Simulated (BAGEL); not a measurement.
# CH3F2Ga (SMILES F[CH](F)[GaH2]) at HF/3-21G (density fitting with qzvpp-jkfit)

What is the vertical singlet–triplet gap of CH3F2Ga at HF/3-21G (density fitting with qzvpp-jkfit)? 

Program for the calculation: BAGEL 1.2.2.

5 further runs of the same task are left out: 3 that didn't finish, 2 set aside as unsound or not needed.

## (1) The system as given

The species is CH3F2Ga (7 atoms), meant as a singlet with charge 0. As SMILES, `F[CH](F)[GaH2]`. Geometry: a GFN2-xTB relaxation, a rough one for these elements and not checked as a minimum.

Bond lengths: F1–C2 1.420 Å, C2–F3 1.398 Å, C2–Ga4 2.032 Å, C2–H5 1.094 Å, Ga4–H6 1.560 Å, Ga4–H7 1.558 Å. Angles: F1–C2–F3 102.4°, F1–C2–Ga4 85.2°, F3–C2–Ga4 90.6°, F1–C2–H5 106.2°, F3–C2–H5 107.1°, Ga4–C2–H5 155.9°, C2–Ga4–H6 117.4°, C2–Ga4–H7 114.7°, H6–Ga4–H7 126.6°.

## (2) A single-point energy at HF/3-21G (density fitting with qzvpp-jkfit)

hf.json reads:

```json
{ "bagel" : [

{
  "title" : "molecule",
  "basis" : "3-21g",
  "df_basis" : "qzvpp-jkfit",
  "angstrom" : "true",
  "geometry" : [
    { "atom" : "F", "xyz" : [      -0.399310,      -0.881760,       1.161170 ] },
    { "atom" : "C", "xyz" : [       0.723530,      -0.215170,       0.604170 ] },
    { "atom" : "F", "xyz" : [       1.097520,      -1.072220,      -0.435170 ] },
    { "atom" : "Ga", "xyz" : [      -0.632520,       0.692860,      -0.606210 ] },
    { "atom" : "H", "xyz" : [       1.513520,      -0.262370,       1.360120 ] },
    { "atom" : "H", "xyz" : [      -1.963620,       1.179770,       0.046070 ] },
    { "atom" : "H", "xyz" : [      -0.339130,       0.558900,      -2.130150 ] }
  ]
},

{
  "title" : "hf"
},

{
  "title" : "print",
  "file" : "orbitals.molden",
  "orbitals" : "true"
}

]}
```

The run is started by

```
$ BAGEL_NUM_THREADS=1 BAGEL hf.json > hf.out
```

The log of the run:

```text
* using 1 threads per process

  ===============================================================
  ===============================================================

  *** Geometry ***

  { "atom" : "F", "xyz" : [     -0.754587,     -1.666285,      2.194293 ] },
  { "atom" : "C", "xyz" : [      1.367274,     -0.406612,      1.141716 ] },
  { "atom" : "F", "xyz" : [      2.074012,     -2.026202,     -0.822352 ] },
  { "atom" : "Ga", "xyz" : [     -1.195290,      1.309316,     -1.145571 ] },
  { "atom" : "H", "xyz" : [      2.860138,     -0.495807,      2.570254 ] },
  { "atom" : "H", "xyz" : [     -3.710704,      2.229442,      0.087060 ] },
  { "atom" : "H", "xyz" : [     -0.640863,      1.056168,     -4.025400 ] },

  Number of auxiliary basis functions:      549

  Since a DF basis is specified, we compute 2- and 3-index integrals:
    o Being stored without compression. Storage requirement is 0.013 GB

  Number of basis functions:       55
  Number of electrons      :       58

    * METHOD: MOLECULE                             0.17

  *** RHF ***

  === Nuclear Repulsion ===
   272.7317999723

      * DIIS with orbital gradients will be used.

  === RHF iteration (3-21g) ===
      0      -2150.85083580          0.02224401           0.05
      1      -2150.94197872          0.01368000           0.04
      2      -2150.97739663          0.00143802           0.04
      3      -2150.97873273          0.00028504           0.04
      4      -2150.97878697          0.00010441           0.04
      5      -2150.97879341          0.00002993           0.04
      6      -2150.97879395          0.00001141           0.04
      7      -2150.97879401          0.00000337           0.05
      8      -2150.97879401          0.00000091           0.05
      9      -2150.97879401          0.00000041           0.05
     10      -2150.97879401          0.00000011           0.04
     11      -2150.97879401          0.00000003           0.04
     12      -2150.97879401          0.00000002           0.04
     13      -2150.97879402          0.00000001           0.04
    * SCF iteration converged.

    * Permanent dipole moment:
           (   -0.243089,    -0.919671,    -0.091254) a.u.

    * METHOD: HF                                   0.73

    * METHOD: PRINT                                0.00

  ===============================================================
```

Wall time 1.1 s (1 thread of Intel Xeon 6975P-C (Granite Rapids), shared host); peak memory 0.1 GiB.

## (3) The triplet

input.json reads:

```json
{ "bagel": [

{
  "title": "molecule",
  "basis": "3-21g",
  "df_basis": "qzvpp-jkfit",
  "angstrom": true,
  "geometry": [
    { "atom": "F", "xyz": [   -0.399310,   -0.881760,    1.161170 ] },
    { "atom": "C", "xyz": [    0.723530,   -0.215170,    0.604170 ] },
    { "atom": "F", "xyz": [    1.097520,   -1.072220,   -0.435170 ] },
    { "atom": "Ga", "xyz": [   -0.632520,    0.692860,   -0.606210 ] },
    { "atom": "H", "xyz": [    1.513520,   -0.262370,    1.360120 ] },
    { "atom": "H", "xyz": [   -1.963620,    1.179770,    0.046070 ] },
    { "atom": "H", "xyz": [   -0.339130,    0.558900,   -2.130150 ] }
  ]
},
{ "title": "uhf", "nopen": 2 },
{ "title": "print", "file": "orbitals.molden", "orbitals": true }

]}
```

The run is started by

```
$ BAGEL_NUM_THREADS=1 BAGEL input.json > input.out
```

The log of the run:

```text
* using 1 threads per process

  ===============================================================
  ===============================================================

  *** Geometry ***

  { "atom" : "F", "xyz" : [     -0.754587,     -1.666285,      2.194293 ] },
  { "atom" : "C", "xyz" : [      1.367274,     -0.406612,      1.141716 ] },
  { "atom" : "F", "xyz" : [      2.074012,     -2.026202,     -0.822352 ] },
  { "atom" : "Ga", "xyz" : [     -1.195290,      1.309316,     -1.145571 ] },
  { "atom" : "H", "xyz" : [      2.860138,     -0.495807,      2.570254 ] },
  { "atom" : "H", "xyz" : [     -3.710704,      2.229442,      0.087060 ] },
  { "atom" : "H", "xyz" : [     -0.640863,      1.056168,     -4.025400 ] },

  Number of auxiliary basis functions:      549

  Since a DF basis is specified, we compute 2- and 3-index integrals:
    o Being stored without compression. Storage requirement is 0.013 GB

  Number of basis functions:       55
  Number of electrons      :       58

    * METHOD: MOLECULE                             0.17

  *** Open-shell HF ***

  === Nuclear Repulsion ===
   272.7317999723

      * DIIS with orbital gradients will be used.

  === UHF iteration (3-21g) ===
      0      -2150.60059974          0.04940644           0.11
      1      -2150.71951722          0.03611446           0.09
      2      -2150.76311905          0.02341216           0.09
      3      -2150.79136902          0.00224961           0.09
      4      -2150.79374472          0.00106996           0.08
      5      -2150.79455413          0.00046172           0.08
      6      -2150.79483744          0.00017320           0.08
      7      -2150.79488295          0.00010745           0.09
      8      -2150.79489635          0.00005890           0.09
      9      -2150.79490479          0.00002571           0.09
     10      -2150.79490641          0.00001097           0.08
     11      -2150.79490666          0.00000669           0.08
     12      -2150.79490677          0.00000408           0.08
     13      -2150.79490680          0.00000159           0.09
     14      -2150.79490680          0.00000086           0.09
     15      -2150.79490680          0.00000047           0.10
     16      -2150.79490680          0.00000025           0.09
     17      -2150.79490680          0.00000015           0.09
     18      -2150.79490680          0.00000012           0.09
     19      -2150.79490680          0.00000007           0.09
     20      -2150.79490680          0.00000003           0.09
     21      -2150.79490680          0.00000002           0.09
     22      -2150.79490680          0.00000001           0.09
    * SCF iteration converged.

    * S^2 (UHF) is 2.0151

    * Permanent dipole moment:
           (   -1.229964,     0.685928,    -1.215840) a.u.

    * METHOD: UHF                                  2.15

    * METHOD: PRINT                                0.00

  ===============================================================
```

Wall time 2.5 s (1 thread of Intel Xeon 6975P-C (Granite Rapids), shared host); peak memory 0.1 GiB.

## (4) Summary of results

At HF/3-21G (density fitting with qzvpp-jkfit):

| quantity | value |
| --- | --- |
| singlet: total energy | -2150.97879 Eh |
| singlet: dipole moment | 2.43 D |
| singlet: HOMO energy | -11.15 eV |
| singlet: LUMO energy | 1.21 eV |
| singlet: HOMO–LUMO gap | 12.36 eV |
| triplet: total energy | -2150.79491 Eh |
| triplet: dipole moment | 4.73 D |
| triplet: ⟨S²⟩ | 2.015 |
| vertical energy of the triplet above the singlet | 5.004 eV |

In words: At this shape the triplet lies 5.00 eV (483 kJ/mol) above the singlet.
